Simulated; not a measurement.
**HgSb2: a trial structure relaxed**

Where does HgSb2 go from the start given, ThSi2 type (I4_1/amd, No. 141)?

Method: DFT PBE, scalar-relativistic, plane waves, PAW.

## Step 1: Starting point

It takes space group I4_1/amd (No. 141, tetragonal). Conventional cell: a = 4.548 Å, b = 4.548 Å, c = 15.813 Å, α = 90.00°, β = 90.00°, γ = 90.00°. Hg (site symmetry -4m2) has 12 Sb at 3.48 Å as nearest neighbours. Around Sb (site symmetry 2mm) lie 3 Sb at 2.63 to 2.64 Å.

Structure file:

```
CELL_PARAMETERS angstrom
-2.27402 2.27402 7.90670
2.27402 -2.27402 7.90670
2.27402 2.27402 -7.90670
ATOMIC_POSITIONS crystal
Hg 0.00000 0.00000 0.00000
Hg 0.75000 0.25000 0.50000
Sb 0.41650 0.41650 0.00000
Sb 0.16650 0.66650 0.50000
Sb 0.33350 0.83350 0.50000
Sb 0.58350 0.58350 0.00000
```

## Step 2: Probe: one point at the start

Contents of input.yaml:

```yaml
crystal:
  lattice:
    - [-2.2740161713, 2.2740161713, 7.906698011]
    - [2.2740161713, -2.2740161713, 7.906698011]
    - [2.2740161713, 2.2740161713, -7.906698011]
  atoms:
    - { symbol: Hg, position: [0.0, 0.0, 0.0] }
    - { symbol: Hg, position: [0.75, 0.25, 0.5] }
    - { symbol: Sb, position: [0.4165, 0.4165, 0.0] }
    - { symbol: Sb, position: [0.1665, 0.6665, 0.5] }
    - { symbol: Sb, position: [0.3335, 0.8335, 0.5] }
    - { symbol: Sb, position: [0.5835, 0.5835, 0.0] }
basis:
  ecutwfc: 420
kpoints:
  mp_grid: { grid: [6, 6, 6] }
hamiltonian:
  xc: pbe
scf:
  occupations: { method: gaussian, width: 0.1 }
  lower_state_search: "off"
output:
  forces: true
  stress: true
  eigenvalues: true
```

On the command line:

```
$ dft run input.yaml --threads 1 --pin off --max-ram 2560MiB --backend cpu --events-out ev --progress --plain --runs-dir out
```

Log, shortened:

```text
[...]
SCF converged after 8 iterations
Free energy (F): -53560.718916 eV
[...]
E sigma→0 (E₀):  -53560.710741 eV
Entropy (-TS):   -0.016351 eV (-2.725 meV/atom)
Fermi energy:    11.673274 eV
[...]
--- Forces (eV/Å), atoms counted from 1 ---
  atom   1  Hg     0.00000000    -0.00000000     0.00000000
  atom   2  Hg    -0.00000000    -0.00000000    -0.00000000
  atom   3  Sb     0.00000000     0.00000000     0.18448585
  atom   4  Sb    -0.00000000    -0.00000000     0.18448585
  atom   5  Sb    -0.00000000     0.00000000    -0.18448585
  atom   6  Sb     0.00000000    -0.00000000    -0.18448585
[...]
--- Stress (GPa, compression-positive) ---
       12.108446      -0.000000      -0.000000
       -0.000000      12.108446      -0.000000
       -0.000000      -0.000000      20.924731
  P = ⅓ Tr σ = 15.0472 GPa (150.472 kbar)
--- Band table (eV; the first three rows and the last of 30) ---
[...]
```

It took 15 s on 1 thread of Arm Neoverse V2, shared host; peak memory 0.51 GiB.

Read-out: pressure 15.0 GPa, largest force 0.18 eV/Å, gap on this mesh none (metal). Stress or forces are large, so a loose relaxation on a coarse mesh comes first.

## Step 3: Rough relaxation on the coarse mesh

input.yaml, as its differences from that of step 2:

```diff
@@ -25 +25,6 @@
   eigenvalues: true
+relax:
+  adjacent_minimum: "off"
+  f_tol: 0.04
+  max_steps: 70
+  cell: { stress_tol: 0.4 }
```

On the command line:

```
$ dft run input.yaml --threads 1 --pin off --max-ram 2560MiB --backend cpu --events-out ev --progress --plain --runs-dir out
```

Log:

```text
Warning: RAYON_NUM_THREADS=1 ignored (pool sized by the plan → 1); use --threads N
basis.fft_grid_basis auto: the FFT boxes are laid along the combinations [[1, 0, 1], [0, 1, 1], [0, 0, 1]] of the cell's own vectors, 4.548, 4.548 and 8.536 Å long. The dense box has 32×32×60 points. Along the cell's own vectors, as sized, it would have 60×60×60, 3.52 times as many. Of the 16 symmetry operations that the crystal satisfies within crystal.symmetry.tolerance (time reversal apart; of a slab, those that keep its plane) the dense box along the cell's own vectors carries 16, and the one as laid loses 12 of those. basis.fft_grid_basis: typed keeps the cell's own vectors: state it where this run's energies or levels are differenced outside the engine with another run's, or held beside a run that keeps those vectors.
Engine: dft, aarch64-unknown-linux-gnu
Pseudopotentials: kind: paw
Pseudopotential: Hg, paw, valence charge 20, recommended cutoff 420 eV (normal), Hg.paw
Pseudopotential: Sb, paw, valence charge 15, recommended cutoff 420 eV (normal), Sb.paw
Functional definition: PBE
  parameter kappa = 0.804
  parameter beta = 0.06672455060314922
  exchange = pbe_x(kappa = kappa, mu = beta*pi^2/3)
  correlation = pbe_c(beta = beta)
Crystal: 6 atoms, lattice volume = 163.547 Å³
Basis set: ecut = 420 eV, 3195 PW (Γ), FFT grids on a1+a3, a2+a3, a3, exchange–correlation on 64×64×120 points (8 copies of the dense FFT grid, shifted against one another)
Bands: 60, of which v1, the nominal top of the filled ones, is band 50 counted from 1 (49 counted from 0)
Symmetry: 16 space group operations
Space group: I41/amd (ITA 141), of the structure as read, at distance tolerance 5.5e-5 Å
k-points: 30 of 216
Non-local potential: Hg, projectors of the file, l = 0: 3, l = 1: 2, l = 2: 2, l = 3: 1
Non-local potential: Sb, projectors of the file, l = 0: 2, l = 1: 2, l = 2: 2, l = 3: 2
PAW form: soft (Blöchl's): semilocal exchange-correlation on the pseudo side does not see the compensation charge
PAW one-centre angular grid: Hg, 590 points (default); XC on 64 Gauss nodes
PAW one-centre angular grid: Sb, 590 points (default); XC on 64 Gauss nodes
Initial density: superposition of atomic densities (neutral atoms: chi_scale 0, normalization atom), corrected by the library's trained network
Initial wavefunctions: pseudopotential atomic-orbital guess
Functional: x = pbe(κ = 0.804, μ = 0.2195149727645171), c = pbe(β = 0.06672455060314922)
SCF iter   1: F=—  HF=-53560.721981 eV  |F-HF|=—  |Δ(HF+E_count)|=         —  Δρ=2.82e-3  dr2=1.95e-2  ethr=1.77e-3  ⟨swp⟩=7.7  Hψ=7300  notcnv=0  defer=17
preconditioner: auto → Kerker (q_TF=auto, 2.514 Å⁻¹)  [metal: Δε(μ)=0.035 eV  Ē_g=9.090 eV  σ=0.100 eV  W_gap=0.20  n_scr=42 (ndim 8)  ℏωp=19.3 eV  f_vac=0.000  D(μ)=3.24/eV (n_scr^D=20)]
SCF iter   2: F=—  HF=-53560.720812 eV  |F-HF|=—  |Δ(HF+E_count)|=   1.17e-3  Δρ=1.81e-3  dr2=8.74e-3  ethr=1.95e-5  ⟨swp⟩=2.0  Hψ=2347  notcnv=0  defer=19
SCF iter   3: F=—  HF=-53560.718985 eV  |F-HF|=—  |Δ(HF+E_count)|=   1.83e-3  Δρ=4.22e-4  dr2=6.59e-4  ethr=8.74e-6  ⟨swp⟩=2.0  Hψ=2376  notcnv=0  defer=19
SCF iter   4: F=—  HF=-53560.718889 eV  |F-HF|=—  |Δ(HF+E_count)|=   9.65e-5  Δρ=1.93e-4  dr2=1.23e-4  ethr=6.59e-7  ⟨swp⟩=2.0  Hψ=2374  notcnv=0  defer=19
SCF iter   5: F=—  HF=-53560.718900 eV  |F-HF|=—  |Δ(HF+E_count)|=   1.12e-5  Δρ=7.70e-5  dr2=1.47e-5  ethr=1.23e-7  ⟨swp⟩=2.0  Hψ=2179  notcnv=0  defer=19
SCF iter   6: F=—  HF=-53560.718916 eV  |F-HF|=—  |Δ(HF+E_count)|=   1.58e-5  Δρ=2.35e-5  dr2=1.23e-6  ethr=1.47e-8  ⟨swp⟩=2.0  Hψ=2373  notcnv=0  defer=19
SCF iter   7: F=—  HF=-53560.718916 eV  |F-HF|=—  |Δ(HF+E_count)|=   4.62e-7  Δρ=8.77e-6  dr2=1.19e-7  ethr=1.23e-9  ⟨swp⟩=2.1  Hψ=2977  notcnv=0  defer=19
SCF iter   8: F=-53560.718916 eV  HF=-53560.718916 eV  |F-HF|=3.46e-9  |Δ(HF+E_count)|=   2.44e-8  Δρ=2.71e-6  dr2=1.54e-8  ethr=1.00e-10  ⟨swp⟩=10.3  Hψ=7355  notcnv=0
SCF 1 converged in 8 iterations: F = -53560.718916 eV  dr2 = 1.54e-8
relax step   1: F+E_penalty+E_count = -53560.71891625 eV  Δ(F+E_penalty+E_count) = +0.000e0 eV  max|allowed force component| = 1.845e-1 eV/Å  Δτ_max = 0.0000 Å  P = +15.047 GPa  Ω = 163.547 Å³  (8 SCF iters, dr2 threshold 1.00e-7 eV, accepted)
[... from here on, the SCF cycles and remarks between the steps are left out ...]
relax step   2: F+E_penalty+E_count = -53562.00325810 eV  Δ(F+E_penalty+E_count) = -1.284e0 eV  max|allowed force component| = 1.662e-1 eV/Å  Δτ_max = 0.0117 Å  P = +7.100 GPa  Ω = 180.966 Å³  energy of the carried Pulay correction = -4.639e-3 eV  (6 SCF iters, dr2 threshold 6.00e-7 eV, accepted)
relax step   3: F+E_penalty+E_count = -53562.54809636 eV  Δ(F+E_penalty+E_count) = -5.448e-1 eV  max|allowed force component| = 2.373e-2 eV/Å  Δτ_max = 0.0207 Å  P = +2.674 GPa  Ω = 194.828 Å³  energy of the carried Pulay correction = -8.011e-3 eV  (6 SCF iters, dr2 threshold 6.00e-7 eV, accepted)
relax step   4: F+E_penalty+E_count = -53562.76165043 eV  Δ(F+E_penalty+E_count) = -2.136e-1 eV  max|allowed force component| = 7.453e-2 eV/Å  Δτ_max = 0.0134 Å  P = +0.219 GPa  Ω = 202.900 Å³  energy of the carried Pulay correction = -9.859e-3 eV  (6 SCF iters, dr2 threshold 6.00e-7 eV, accepted)
relax step   5: F+E_penalty+E_count = -53562.89702971 eV  Δ(F+E_penalty+E_count) = -1.354e-1 eV  max|allowed force component| = 6.663e-2 eV/Å  Δτ_max = 0.0190 Å  P = -1.459 GPa  Ω = 203.716 Å³  energy of the carried Pulay correction = -1.004e-2 eV  (5 SCF iters, dr2 threshold 6.00e-7 eV, accepted)
relax step   6: F+E_penalty+E_count = -53563.03319445 eV  Δ(F+E_penalty+E_count) = -1.362e-1 eV  max|allowed force component| = 5.095e-3 eV/Å  Δτ_max = 0.0240 Å  P = -2.796 GPa  Ω = 196.789 Å³  energy of the carried Pulay correction = -8.468e-3 eV  (6 SCF iters, dr2 threshold 6.00e-7 eV, accepted)
relax step   7: F+E_penalty+E_count = -53563.13693996 eV  Δ(F+E_penalty+E_count) = -1.037e-1 eV  max|allowed force component| = 1.041e-2 eV/Å  Δτ_max = 0.0176 Å  P = -1.855 GPa  Ω = 182.755 Å³  energy of the carried Pulay correction = -5.090e-3 eV  (7 SCF iters, dr2 threshold 6.00e-7 eV, accepted)
relax step   8: F+E_penalty+E_count = -53563.17293286 eV  Δ(F+E_penalty+E_count) = -3.599e-2 eV  max|allowed force component| = 1.735e-1 eV/Å  Δτ_max = 0.0040 Å  P = +0.477 GPa  Ω = 177.967 Å³  energy of the carried Pulay correction = -3.874e-3 eV  (5 SCF iters, dr2 threshold 6.00e-7 eV, accepted)
relax step   9: F+E_penalty+E_count = -53563.17818408 eV  Δ(F+E_penalty+E_count) = -5.251e-3 eV  max|allowed force component| = 7.064e-2 eV/Å  Δτ_max = 0.0046 Å  P = +0.038 GPa  Ω = 179.866 Å³  energy of the carried Pulay correction = -4.360e-3 eV  (4 SCF iters, dr2 threshold 6.00e-7 eV, accepted)
relax step  10: F+E_penalty+E_count = -53563.17902126 eV  Δ(F+E_penalty+E_count) = -8.372e-4 eV  max|allowed force component| = 1.641e-3 eV/Å  Δτ_max = 0.0048 Å  P = +0.004 GPa  Ω = 179.767 Å³  energy of the carried Pulay correction = -4.335e-3 eV  (4 SCF iters, dr2 threshold 3.12e-7 eV, accepted)
relax step  11: F+E_penalty+E_count = -53563.35661142 eV  Δ(F+E_penalty+E_count) = -1.776e-1 eV  max|allowed force component| = 1.840e-3 eV/Å  Δτ_max = 0.0000 Å  P = +1.586 GPa  Ω = 179.767 Å³  stress off target by 4.35e0 GPa  SCF on the basis re-selected at this cell (its energy is not comparable with the rows above)  (6 SCF iters)
relax step  12: F+E_penalty+E_count = -53563.48709637 eV  Δ(F+E_penalty+E_count) = -1.305e-1 eV  max|allowed force component| = 4.312e-2 eV/Å  Δτ_max = 0.0034 Å  P = +1.292 GPa  Ω = 177.716 Å³  energy of the carried Pulay correction = +4.985e-4 eV  (6 SCF iters, dr2 threshold 6.00e-7 eV, accepted)
relax step  13: F+E_penalty+E_count = -53563.57027696 eV  Δ(F+E_penalty+E_count) = -8.318e-2 eV  max|allowed force component| = 2.124e-2 eV/Å  Δτ_max = 0.0011 Å  P = +0.708 GPa  Ω = 177.417 Å³  energy of the carried Pulay correction = +5.927e-4 eV  (6 SCF iters, dr2 threshold 6.00e-7 eV, accepted)
relax step  14: F+E_penalty+E_count = -53563.58581623 eV  Δ(F+E_penalty+E_count) = -1.554e-2 eV  max|allowed force component| = 5.808e-2 eV/Å  Δτ_max = 0.0086 Å  P = +0.183 GPa  Ω = 179.441 Å³  energy of the carried Pulay correction = +1.345e-4 eV  (5 SCF iters, dr2 threshold 6.00e-7 eV, accepted)
relax step  15: F+E_penalty+E_count = -53563.59149971 eV  Δ(F+E_penalty+E_count) = -5.683e-3 eV  max|allowed force component| = 3.585e-3 eV/Å  Δτ_max = 0.0187 Å  P = -0.064 GPa  Ω = 181.898 Å³  energy of the carried Pulay correction = -4.381e-4 eV  (5 SCF iters, dr2 threshold 2.11e-7 eV, accepted)
relax step  16: F+E_penalty+E_count = -53563.61049735 eV  Δ(F+E_penalty+E_count) = -1.900e-2 eV  max|allowed force component| = 1.570e-1 eV/Å  Δτ_max = 0.0359 Å  P = +0.136 GPa  Ω = 183.556 Å³  energy of the carried Pulay correction = -8.115e-4 eV  (9 SCF iters, accepted)
relax step  17: F+E_penalty+E_count = -53563.62232899 eV  Δ(F+E_penalty+E_count) = -1.183e-2 eV  max|allowed force component| = 5.669e-2 eV/Å  Δτ_max = 0.0053 Å  P = -0.550 GPa  Ω = 184.354 Å³  energy of the carried Pulay correction = -9.794e-4 eV  (5 SCF iters, dr2 threshold 6.00e-7 eV, accepted)
relax step  18: F+E_penalty+E_count = -53563.61342359 eV  Δ(F+E_penalty+E_count) = +8.905e-3 eV  max|allowed force component| = 2.025e-1 eV/Å  Δτ_max = 0.0303 Å  P = -0.409 GPa  Ω = 181.615 Å³  energy of the carried Pulay correction = -3.412e-4 eV  (6 SCF iters, dr2 threshold 6.00e-7 eV, rejected (line search))
relax step  19: F+E_penalty+E_count = -53563.62733521 eV  Δ(F+E_penalty+E_count) = -5.006e-3 eV  max|allowed force component| = 2.336e-2 eV/Å  Δτ_max = 0.0058 Å  P = +0.187 GPa  Ω = 181.059 Å³  energy of the carried Pulay correction = -1.973e-4 eV  (8 SCF iters, accepted)
relax step  20: F+E_penalty+E_count = -53563.65041483 eV  Δ(F+E_penalty+E_count) = -2.308e-2 eV  max|allowed force component| = 2.075e-2 eV/Å  Δτ_max = 0.0000 Å  P = +0.469 GPa  Ω = 181.059 Å³  stress off target by 1.07e0 GPa  SCF on the basis re-selected at this cell (its energy is not comparable with the rows above)  (5 SCF iters)
relax step  21: F+E_penalty+E_count = -53563.66549760 eV  Δ(F+E_penalty+E_count) = -1.508e-2 eV  max|allowed force component| = 6.350e-3 eV/Å  Δτ_max = 0.0102 Å  P = +0.227 GPa  Ω = 182.841 Å³  energy of the carried Pulay correction = -4.078e-4 eV  (5 SCF iters, dr2 threshold 6.00e-7 eV, accepted)
relax step  22: F+E_penalty+E_count = -53563.67364407 eV  Δ(F+E_penalty+E_count) = -8.146e-3 eV  max|allowed force component| = 4.738e-2 eV/Å  Δτ_max = 0.0146 Å  P = +0.150 GPa  Ω = 184.115 Å³  energy of the carried Pulay correction = -6.913e-4 eV  (5 SCF iters, dr2 threshold 6.00e-7 eV, accepted)
relax step  23: F+E_penalty+E_count = -53563.67417029 eV  Δ(F+E_penalty+E_count) = -5.262e-4 eV  max|allowed force component| = 4.186e-4 eV/Å  Δτ_max = 0.0013 Å  P = -0.015 GPa  Ω = 184.469 Å³  energy of the carried Pulay correction = -7.738e-4 eV  (4 SCF iters, dr2 threshold 1.40e-7 eV, accepted)
relax step  24: F+E_penalty+E_count = -53563.67473271 eV  Δ(F+E_penalty+E_count) = -5.624e-4 eV  max|allowed force component| = 4.630e-4 eV/Å  Δτ_max = 0.0000 Å  P = -0.021 GPa  Ω = 184.469 Å³  stress off target by 3.26e-2 GPa  SCF on the basis re-selected at this cell (its energy is not comparable with the rows above)  (5 SCF iters)
basis re-selected at this cell: Δ(F+E_penalty+E_count) = -5.624e-4 eV, ΔP = -0.006 GPa vs the last step (what re-selecting the basis moved, of the pressure what is left beyond the Pulay correction that the steps carried, after the strain that the cell walked since its last selection, with what the two solves' SCF thresholds leave and, on support functions, any second-order correction that the steps lacked; it is no measure of the basis error at this ecutwfc). The dense FFT grid was sized anew with the basis: this SCF ran on 27×27×90 points, the steps before it on 27×27×80, so part of this shift can come from that change (see relax.cell in the input reference). This SCF's stress stands 3.26e-2 GPa from its target on what of the cell is left free (relax.cell.stress_tol is 4.00e-1 GPa) and its largest allowed force component is 4.63e-4 eV/Å (relax.f_tol is 4.00e-2 eV/Å): within both
SCF converged after 5 iterations
Free energy (F): -53563.674733 eV
Harris-Foulkes:  -53563.674733 eV  (|F-HF|=2.33e-10)
Internal energy: -53563.655170 eV  (E = F + TS)
E sigma→0 (E₀):  -53563.664952 eV
Entropy (-TS):   -0.019562 eV (-3.260 meV/atom)
Fermi energy:    9.605632 eV
--- Per-component energies (eV) ---
  E_band       = -1637.905853
  E_kinetic    = 2033.307931
  E_local      = -12475.049822  (includes V_loc(G=0)·N_el)
  E_nonlocal   = 1592.489922
  E_hartree    = 5490.093231
  E_xc         = -992.659418
  E_vxc        = -906.649836  (∫ρ·V_xc dr)
  E_paw        = -38190.408142  (= ΣΔE_a)
  E_vpaw       = -2862.192115  (= ΣTr[D̂ρ^β])
  E_aug_tail   = 0.001846  (compensation charges beyond the density's cutoff)
  E_ewald      = -11021.430718
  E_smearing   = -0.019562  (= −TS)
  E_closure    = 0.000000  (closes the sum)
  Σ components = -53563.674733   (vs F -53563.674733, Δ=0.00e0)
--- Forces (eV/Å), atoms counted from 1 ---
  atom   1  Hg     0.00000000     0.00000000    -0.00000000
  atom   2  Hg    -0.00000000     0.00000000     0.00000000
  atom   3  Sb    -0.00000000     0.00000000    -0.00046302
  atom   4  Sb     0.00000000     0.00000000    -0.00046302
  atom   5  Sb     0.00000000     0.00000000     0.00046302
  atom   6  Sb    -0.00000000     0.00000000     0.00046302
  max |Σ_I F_I| component: 1.56e-17 eV/Å
--- Stress (GPa, compression-positive) ---
       -0.032560      -0.000000      -0.000000
       -0.000000      -0.032560       0.000000
       -0.000000       0.000000       0.003427
  P = ⅓ Tr σ = -0.0206 GPa (-0.206 kbar)
--- Band table (eV; the first three rows and the last of 30) ---
  k-point 0: bands = ["-104.7215", "-104.7215", "-53.1695", "-53.1695", "-53.1695", "-53.1695", "-53.1628", "-53.1628", "-19.3833", "-19.3833", "-19.3318", "-19.3305", "-19.3000", "-19.2964", "-19.2815", "-19.2815", "-19.2792", "-19.2790", "-19.2283", "-19.2282", "-19.2275", "-19.2256", "-19.2242", "-19.2242", "-19.1770", "-19.1726", "-19.1011", "-19.1011", "-1.7960", "-1.4974", "0.8163", "2.2045", "3.1165", "3.1459", "3.1462", "3.3166", "3.3880", "3.3880", "3.3892", "3.3892", "3.4943", "3.4944", "4.6578", "7.4023", "8.4031", "8.6207", "8.6207", "9.3657", "9.3657", "10.6697", "11.3373", "11.9154", "11.9154", "12.2237", "12.2237", "12.8561", "13.4057", "14.4024", "14.4620", "15.7347"]
[... 3 lines left out ...]
--- Relaxed structure (21 steps of the walk, 20 accepted, 3 SCFs on fresh bases) ---
  F+E_penalty+E_count = -53563.67473271 eV   max|allowed force component| = 4.630e-4 eV/Å   (the final SCF, on the basis selected at the relaxed cell)
  cell:  # Å, volume = 184.4690 Å³
    - [-1.960778810660376, 1.960778810660376, 11.995164100243667]
    - [1.960778810660376, -1.960778810660376, 11.995164100243667]
    - [1.960778810660376, 1.960778810660376, -11.995164100243667]
  atoms:
    - { symbol: Hg, position: [-2.3082627595972133e-19, -2.30826275959721e-19, 5.994117015967688e-34] }
    - { symbol: Hg, position: [0.75, 0.24999999999999994, 0.49999999999999994] }
    - { symbol: Sb, position: [0.4178387158732731, 0.4178387158732731, -2.3564111610623366e-33] }
    - { symbol: Sb, position: [0.16783871587327315, 0.6678387158732729, 0.4999999999999999] }
    - { symbol: Sb, position: [0.33216128412672685, 0.832161284126727, 0.49999999999999994] }
    - { symbol: Sb, position: [0.5821612841267269, 0.5821612841267269, -5.408134149161793e-33] }
```

It took 6.6 min on 1 thread of Arm Neoverse V2, shared host; peak memory 0.55 GiB.

The steps of the relaxation:

```csv
step,energy from step 1 (eV/cell),largest force component (eV/Å),pressure (GPa),volume (Å³)
1,0.0000,0.1845,15.05,163.55
2,-1.2843,0.1662,7.10,180.97
3,-1.8292,0.0237,2.67,194.83
4,-2.0427,0.0745,0.22,202.90
5,-2.1781,0.0666,-1.46,203.72
6,-2.3143,0.0051,-2.80,196.79
7,-2.4180,0.0104,-1.86,182.76
8,-2.4540,0.1735,0.48,177.97
9,-2.4593,0.0706,0.04,179.87
10,-2.4601,0.0016,0.00,179.77
11,-2.6377,0.0018,1.59,179.77
12,-2.7682,0.0431,1.29,177.72
13,-2.8514,0.0212,0.71,177.42
14,-2.8669,0.0581,0.18,179.44
15,-2.8726,0.0036,-0.06,181.90
16,-2.8916,0.1570,0.14,183.56
17,-2.9034,0.0567,-0.55,184.35
18,-2.8945,0.2025,-0.41,181.61
19,-2.9084,0.0234,0.19,181.06
20,-2.9315,0.0207,0.47,181.06
21,-2.9466,0.0063,0.23,182.84
22,-2.9547,0.0474,0.15,184.11
23,-2.9553,0.0004,-0.01,184.47
24,-2.9558,0.0005,-0.02,184.47
```

Step 1 is the start. Steps 11, 20, 24 each repeat the geometry before them on a plane-wave basis chosen anew, so the energy can jump there without any move. Step 18 was tried and not accepted.

Lengths and angles in the start's conventional setting:

|  | before | after | change |
| --- | --- | --- | --- |
| a (Å) | 4.548 | 3.922 | -13.8 % |
| b (Å) | 4.548 | 3.922 | -13.8 % |
| c (Å) | 15.813 | 23.990 | +51.7 % |
| volume (Å³/atom) | 27.26 | 30.74 | +12.8 % |
| shortest distance (Å) | 2.626 | 2.841 | +8.2 % |
| space group (0.01 Å) | I4_1/amd | I4_1/amd | same |

Forces and stress were held to the start's 16 operations: a distortion of lower symmetry was not tested.

(Part 1 of 2 ends here.)
